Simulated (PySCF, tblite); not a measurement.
# SiNH5: metal-cation adducts

Wanted: metal-cation adducts for SiNH5 (`N[SiH3]`).

Programs: tblite 0.8.0 and PySCF 2.14.0, with routines of our own; each step states its level. All values are computed. Atoms count from 0.

## Step 1: The starting structure

7 atoms, charge 0, multiplicity 1; geometry from: start built from the parent or by distance geometry.

## Step 2: Optimising the geometry with GFN2-xTB

The job: settings as JSON, then the geometry in Å.

```
{"job": {"kind": "relax", "xc": "GFN2-xTB", "basis": "xTB"}, "charge": 0, "multiplicity": 1}
N      1.053700    -0.132200     0.016900
Si    -0.685400     0.133900    -0.028400
H      1.691600     0.656800    -0.015600
H      1.412100    -1.053800    -0.013400
H     -1.225400    -0.365500     1.293800
H     -0.988300     1.530000    -0.258300
H     -1.251700    -0.759400    -1.049200
```

On the command line:

```
$ OMP_NUM_THREADS=1 python redox_run.py task.json out
```

This one command runs all jobs of the session in turn.

The log of the run:

```text
step      E/eV     max force
  0    -196.09479    2.171
  1    -196.15888    0.945
  2    -196.17802    0.483
  3    -196.18813    0.295
  4    -196.19137    0.200
  5    -196.19473    0.147
  6    -196.19585    0.138
  7    -196.19911    0.141
  8    -196.20013    0.114
  9    -196.20112    0.096
 10    -196.20221    0.120
 11    -196.20388    0.169
 12    -196.20559    0.166
 13    -196.20699    0.108
 14    -196.20835    0.139
 15    -196.21048    0.193
 16    -196.21336    0.230
 17    -196.21634    0.206
 18    -196.21885    0.193
 19    -196.22071    0.195
 20    -196.22298    0.220
 21    -196.22632    0.230
 22    -196.23112    0.113
 23    -196.23176    0.081
 24    -196.23214    0.058
 25    -196.23257    0.068
 26    -196.23356    0.093
 27    -196.23463    0.100
 28    -196.23532    0.088
 29    -196.23558    0.044
 30    -196.23572    0.043
 31    -196.23589    0.064
 32    -196.23626    0.104
 33    -196.23729    0.186
 34    -196.23842    0.229
 35    -196.24013    0.219
 36    -196.24185    0.119
 37    -196.24264    0.055
 38    -196.24289    0.055
 39    -196.24303    0.055
 40    -196.24324    0.049
 41    -196.24343    0.071
 42    -196.24373    0.064
 43    -196.24390    0.071
 44    -196.24406    0.032
 45    -196.24412    0.017
 46    -196.24414    0.016
 47    -196.24416    0.014
 48    -196.24419    0.016
 49    -196.24422    0.025
 50    -196.24424    0.020
 51    -196.24425    0.009
```

The steps of the relaxation: (not every step is listed)

| step | energy from step 0 (eV) | largest force (eV/Å) |
| --- | --- | --- |
| 0 | 0.0000 | 2.1714 |
| 1 | -0.0641 | 0.9448 |
| 2 | -0.0832 | 0.4827 |
| 3 | -0.0933 | 0.2946 |
| 4 | -0.0966 | 0.1996 |
| 5 | -0.0999 | 0.1475 |
| 6 | -0.1011 | 0.1385 |
| 7 | -0.1043 | 0.1412 |
| 8 | -0.1053 | 0.1145 |
| 11 | -0.1091 | 0.1692 |
| 14 | -0.1136 | 0.1391 |
| 17 | -0.1216 | 0.2056 |
| 20 | -0.1282 | 0.2202 |
| 23 | -0.1370 | 0.0808 |
| 26 | -0.1388 | 0.0932 |
| 29 | -0.1408 | 0.0436 |
| 32 | -0.1415 | 0.1037 |
| 35 | -0.1453 | 0.2191 |
| 38 | -0.1481 | 0.0549 |
| 41 | -0.1486 | 0.0711 |
| 44 | -0.1493 | 0.0315 |
| 46 | -0.1493 | 0.0156 |
| 47 | -0.1494 | 0.0139 |
| 48 | -0.1494 | 0.0163 |
| 49 | -0.1494 | 0.0250 |
| 50 | -0.1495 | 0.0201 |
| 51 | -0.1495 | 0.0091 |

Distances of close pairs at the start and the end, largest changes first:

| bond | before (Å) | after (Å) | change (Å) |
| --- | --- | --- | --- |
| Si1–H4 | 1.513 | 1.472 | -0.041 |
| N0–Si1 | 1.760 | 1.723 | -0.037 |
| N0–H3 | 0.989 | 1.008 | +0.018 |
| Si1–H5 | 1.447 | 1.461 | +0.014 |
| Si1–H6 | 1.470 | 1.461 | -0.009 |
| N0–H2 | 1.015 | 1.007 | -0.008 |

The final coordinates are the input of the step that follows.

## Step 3: Infrared spectrum with GFN2-xTB

The job: settings as JSON, then the geometry in Å.

```
{"job": {"kind": "ir", "xc": "GFN2-xTB", "basis": "xTB"}, "charge": 0, "multiplicity": 1}
N      1.028525    -0.076191    -0.193708
Si    -0.677048     0.089742    -0.013602
H      1.630573     0.568516     0.292620
H      1.430213    -0.999636    -0.161413
H     -1.203035    -0.232262     1.322985
H     -0.952163     1.493005    -0.311444
H     -1.250397    -0.833365    -0.989593
```

The log of the run:

```text
mode    cm-1     km/mol
  1     227.9     10.99
  2     525.3     94.29
  3     570.0     55.11
  4     579.5    183.22
  5     758.4    235.34
  6     809.4     22.83
  7     812.9    256.68
  8     842.7    265.82
  9     900.3    199.54
 10    1533.6     41.08
 11    2176.9    422.57
 12    2279.9    152.50
 13    2281.5    446.07
 14    3474.2      1.22
 15    3506.1      1.84
ZPE 127.273  H(298)-E 140.971  G(298)-E 62.550 kJ/mol  S 263.03 J/(mol K)
```

Hardware: 1 thread of Arm Neoverse N1, shared host.

The strongest bands and the atoms that carry them (share of the mass-weighted mode):

| cm⁻¹ | km/mol | atoms |
| --- | --- | --- |
| 580 | 183.2 | H4 42 %, N0 15 %, H6 13 %, H5 11 % |
| 758 | 235.3 | H6 47 %, H5 47 % |
| 813 | 256.7 | H4 34 %, H6 31 %, H5 29 % |
| 843 | 265.8 | H4 24 %, H2 24 %, H3 24 % |
| 900 | 199.5 | N0 49 %, Si1 38 % |
| 2177 | 422.6 | H4 94 % |
| 2280 | 152.5 | H5 53 %, H6 43 % |
| 2282 | 446.1 | H6 53 %, H5 43 % |

## Step 4: Optimising the geometry at PBE0-D3(BJ)/def2-SVP

Settings changed since step 3:

```diff
@@ -1,2 +1,2 @@
-{"job": {"kind": "ir", "xc": "GFN2-xTB", "basis": "xTB"}, "charge": 0, "multiplicity": 1}
+{"job": {"xc": "PBE0", "basis": "def2-SVP", "d3": "d3bj", "grid": 1, "kind": "geom"}, "charge": 0, "multiplicity": 1}
 N      1.028525    -0.076191    -0.193708
```

The log of the run:

```text
step   0  E = -346.93424312  max force = 0.013517
step   1  E = -346.93628872  max force = 0.003163
step   2  E = -346.93633459  max force = 0.000296
step   3  E = -346.93633528  max force = 0.000051
optimisation converged
```

It took 5.7 s on 1 thread of Arm Neoverse N1, shared host.

Along the way:

| step | energy from step 0 (eV) | largest force component (eV/Å) |
| --- | --- | --- |
| 0 | 0.0000 | 0.6951 |
| 1 | -0.0557 | 0.1626 |
| 2 | -0.0569 | 0.0152 |
| 3 | -0.0569 | 0.0026 |

Close pairs (by a distance rule), those that changed most:

| bond | before (Å) | after (Å) | change (Å) |
| --- | --- | --- | --- |
| Si1–H6 | 1.461 | 1.494 | +0.033 |
| Si1–H5 | 1.461 | 1.494 | +0.033 |
| Si1–H4 | 1.472 | 1.504 | +0.032 |
| N0–Si1 | 1.723 | 1.733 | +0.010 |
| N0–H2 | 1.007 | 1.014 | +0.007 |
| N0–H3 | 1.008 | 1.014 | +0.007 |

The next job starts from the end point, and lists it.

| at the end point | value |
| --- | --- |
| point group (found at 0.08 Å tolerance) | Cs |
| rotational constants (GHz, main isotopes) | 67.790, 12.548, 12.129 |
| dipole moment (D) | 1.44 |

## Step 5: Harmonic vibrations (SiNH₅): PBE0-D3(BJ)/def2-SVP

The job: settings as JSON, then the geometry in Å.

```
{"job": {"xc": "PBE0", "basis": "def2-SVP", "d3": "d3bj", "grid": 2, "kind": "hessian"}, "charge": 0, "multiplicity": 1}
N      1.063720    -0.086463    -0.180419
Si    -0.652286     0.089145    -0.018036
H      1.671581     0.569589     0.297795
H      1.466981    -1.016744    -0.158878
H     -1.235563    -0.226601     1.331442
H     -1.000661     1.509529    -0.323305
H     -1.304455    -0.827277    -1.001340
```

The log of the run:

```text
coarse grid: 5792 points
cycle   1  E = -346.8676551514  dE = -1.172e-01  |g| = 3.751e-01  |ddm| = 2.261e+00
cycle   2  E = -346.8417811157  dE =  2.587e-02  |g| = 5.013e-01  |ddm| = 7.202e-01
cycle   3  E = -346.8980559736  dE = -5.627e-02  |g| = 2.825e-02  |ddm| = 4.499e-01
cycle   4  E = -346.8982825086  dE = -2.265e-04  |g| = 3.252e-03  |ddm| = 3.523e-02
cycle   5  E = -346.8982853758  dE = -2.867e-06  |g| = 5.611e-04  |ddm| = 4.634e-03
final grid: 49784 points
cycle   6  E = -346.9363104032  dE = -4.277e-06  |g| = 4.883e-03  |ddm| = 9.141e-03
cycle   7  E = -346.9363052375  dE =  5.166e-06  |g| = 6.892e-03  |ddm| = 9.141e-03
cycle   8  E = -346.9363156327  dE = -1.040e-05  |g| = 7.853e-05  |ddm| = 5.436e-03
cycle   9  E = -346.9363156349  dE = -2.191e-09  |g| = 2.440e-05  |ddm| = 1.496e-04
cycle  10  E = -346.9363156351  dE = -1.897e-10  |g| = 4.262e-06  |ddm| = 3.412e-05
cycle  11  E = -346.9363156351  dE = -5.912e-12  |g| = 6.869e-07  |ddm| = 6.668e-06
converged SCF energy = -346.9363156351

mode    cm-1
  1     196.9
  2     412.0
  3     625.7
  4     707.5
  5     849.2
  6     913.5
  7     913.8
  8     977.5
  9     995.0
 10    1549.6
 11    2174.2
 12    2234.5
 13    2238.2
 14    3608.1
 15    3705.3
ZPE 132.193  H(298)-E 145.705  G(298)-E 67.239 kJ/mol  S 263.18 J/(mol K)
```

Wall time 34 s (1 thread of Arm Neoverse N1, shared host); peak memory 0.77 GiB.

Zero-point energy 132.19 kJ/mol (xTB gave 127.27).

## Step 6: Single point (SiNH₅): wB97X-D3(BJ)/def2-TZVP

Geometry: PBE0-D3(BJ)/def2-SVP.

Settings changed since step 5:

```diff
@@ -1,2 +1,2 @@
-{"job": {"xc": "PBE0", "basis": "def2-SVP", "d3": "d3bj", "grid": 2, "kind": "hessian"}, "charge": 0, "multiplicity": 1}
+{"job": {"kind": "sp", "xc": "wB97X", "basis": "def2-TZVP", "d3": "d3bj", "grid": 2}, "charge": 0, "multiplicity": 1}
 N      1.063720    -0.086463    -0.180419
```

The log of the run:

```text
coarse grid: 5792 points
cycle   1  E = -347.3271669497  dE = -1.764e-01  |g| = 3.405e-01  |ddm| = 1.724e+00
cycle   2  E = -347.3384539373  dE = -1.129e-02  |g| = 2.902e-01  |ddm| = 3.296e-01
cycle   3  E = -347.3543799606  dE = -1.593e-02  |g| = 3.177e-02  |ddm| = 1.461e-01
cycle   4  E = -347.3546824908  dE = -3.025e-04  |g| = 8.072e-03  |ddm| = 3.208e-02
cycle   5  E = -347.3547017260  dE = -1.924e-05  |g| = 1.439e-03  |ddm| = 9.011e-03
cycle   6  E = -347.3547026757  dE = -9.498e-07  |g| = 3.334e-04  |ddm| = 2.721e-03
final grid: 49784 points
cycle   7  E = -347.3500161184  dE = -1.277e-05  |g| = 1.866e-03  |ddm| = 6.817e-03
cycle   8  E = -347.3500164408  dE = -3.223e-07  |g| = 1.595e-03  |ddm| = 1.692e-03
cycle   9  E = -347.3500169106  dE = -4.698e-07  |g| = 1.734e-04  |ddm| = 7.663e-04
cycle  10  E = -347.3500169248  dE = -1.420e-08  |g| = 5.054e-05  |ddm| = 2.128e-04
cycle  11  E = -347.3500169262  dE = -1.420e-09  |g| = 1.118e-05  |ddm| = 7.771e-05
converged SCF energy = -347.3500169262
```

Run time: 2.9 s. Hardware: 1 thread of Arm Neoverse N1, shared host.

## Step 7: Geometry optimisation with GFN2-xTB

This step treats AlH5NSi+, `N[SiH3].[Al+]`.

The job: settings as JSON, then the geometry in Å.

```
{"job": {"kind": "relax", "xc": "GFN2-xTB", "basis": "xTB"}, "charge": 1, "multiplicity": 1}
N      1.080000    -0.092600    -0.185700
Si    -0.663000     0.097800    -0.041100
H      1.689000     0.562000     0.301000
H      1.464500    -1.002100    -0.179500
H     -1.238800    -0.230400     1.342800
H     -1.011700     1.507800    -0.332100
H     -1.304000    -0.821400    -1.012300
Al     1.685300     0.590100    -1.977200
```

The log of the run:

```text
step      E/eV     max force
  0    -212.51635    3.199
  1    -212.74987    1.703
  2    -212.88974    0.751
  3    -212.92067    0.603
  4    -212.96953    0.353
  5    -212.98414    0.407
  6    -213.00084    0.411
  7    -213.01235    0.390
  8    -213.02324    0.298
  9    -213.03101    0.286
 10    -213.04076    0.305
 11    -213.04735    0.249
 12    -213.05098    0.189
 13    -213.05369    0.161
 14    -213.05510    0.090
 15    -213.05584    0.074
 16    -213.05649    0.092
 17    -213.05722    0.085
 18    -213.05788    0.071
 19    -213.05827    0.050
 20    -213.05849    0.059
 21    -213.05872    0.070
 22    -213.05899    0.056
 23    -213.05919    0.040
 24    -213.05928    0.026
 25    -213.05932    0.017
 26    -213.05936    0.016
 27    -213.05938    0.012
 28    -213.05939    0.013
 29    -213.05941    0.023
 30    -213.05946    0.037
 31    -213.05955    0.055
 32    -213.05972    0.070
 33    -213.05996    0.065
 34    -213.06013    0.033
 35    -213.06018    0.016
 36    -213.06020    0.014
 37    -213.06023    0.018
 38    -213.06028    0.027
 39    -213.06035    0.029
 40    -213.06042    0.020
 41    -213.06046    0.015
 42    -213.06047    0.014
 43    -213.06049    0.014
 44    -213.06053    0.017
 45    -213.06056    0.015
 46    -213.06058    0.007
```

Along the way: (not every step is listed)

| step | energy from step 0 (eV) | largest force (eV/Å) |
| --- | --- | --- |
| 0 | 0.0000 | 3.1992 |
| 1 | -0.2335 | 1.7029 |
| 2 | -0.3734 | 0.7514 |
| 3 | -0.4043 | 0.6027 |
| 4 | -0.4532 | 0.3530 |
| 5 | -0.4678 | 0.4071 |
| 6 | -0.4845 | 0.4112 |
| 7 | -0.4960 | 0.3905 |
| 8 | -0.5069 | 0.2981 |
| 11 | -0.5310 | 0.2490 |
| 14 | -0.5388 | 0.0900 |
| 17 | -0.5409 | 0.0847 |
| 20 | -0.5421 | 0.0588 |
| 23 | -0.5428 | 0.0402 |
| 26 | -0.5430 | 0.0163 |
| 29 | -0.5431 | 0.0225 |
| 32 | -0.5434 | 0.0704 |
| 35 | -0.5438 | 0.0158 |
| 38 | -0.5439 | 0.0275 |
| 41 | -0.5441 | 0.0149 |
| 42 | -0.5441 | 0.0136 |
| 43 | -0.5441 | 0.0138 |
| 44 | -0.5442 | 0.0174 |
| 45 | -0.5442 | 0.0153 |
| 46 | -0.5442 | 0.0073 |

Distances of close pairs at the start and the end, largest changes first:

| bond | before (Å) | after (Å) | change (Å) |
| --- | --- | --- | --- |
| N0–Si1 | 1.759 | 1.913 | +0.154 |
| Si1–H4 | 1.534 | 1.459 | -0.076 |
| N0–Al7 | 2.010 | 1.940 | -0.070 |
| N0–H3 | 0.987 | 1.028 | +0.041 |
| Si1–H6 | 1.483 | 1.460 | -0.023 |
| Si1–H5 | 1.481 | 1.460 | -0.021 |
| N0–H2 | 1.018 | 1.028 | +0.010 |

The end geometry stands in the next job.

## Step 8: Harmonic vibrations with GFN2-xTB

The job: settings as JSON, then the geometry in Å.

```
{"job": {"kind": "ir", "xc": "GFN2-xTB", "basis": "xTB"}, "charge": 1, "multiplicity": 1}
N      1.093846    -0.010513    -0.302396
Si    -0.797754     0.121368    -0.047035
H      1.537624     0.542084     0.442429
H      1.360602    -0.977616    -0.077546
H     -0.946940    -0.308952     1.338875
H     -1.016075     1.540154    -0.313544
H     -1.281405    -0.799766    -1.071436
Al     1.751336     0.504290    -2.053437
```

The log of the run:

```text
mode    cm-1     km/mol
  1      57.9      0.40
  2      99.6      0.06
  3     392.1     23.28
  4     445.5     12.99
  5     477.9    132.86
  6     554.2     62.74
  7     574.3     98.66
  8     710.5    138.97
  9     721.7    147.06
 10     772.9    162.21
 11     819.2     54.14
 12     966.3    271.08
 13    1424.9     88.00
 14    2294.6     25.69
 15    2311.6    191.44
 16    2328.3    190.93
 17    3190.8     53.81
 18    3215.5     73.75
ZPE 127.748  H(298)-E 145.967  G(298)-E 52.297 kJ/mol  S 314.17 J/(mol K)
```

Hardware: 1 thread of Arm Neoverse N1, shared host.

The strongest bands and the atoms that carry them (share of the mass-weighted mode):

| cm⁻¹ | km/mol | atoms |
| --- | --- | --- |
| 478 | 132.9 | N0 54 %, Si1 22 % |
| 574 | 98.7 | H4 31 %, N0 18 %, H6 17 %, H5 16 % |
| 710 | 139.0 | H6 45 %, H5 41 % |
| 722 | 147.1 | H4 60 %, H5 19 %, H6 16 % |
| 773 | 162.2 | H4 34 %, H6 30 %, H5 29 % |
| 966 | 271.1 | H2 42 %, H3 41 %, N0 15 % |
| 2312 | 191.4 | H5 49 %, H6 46 % |
| 2328 | 190.9 | H4 87 % |

(Part 1 of 3 ends here.)
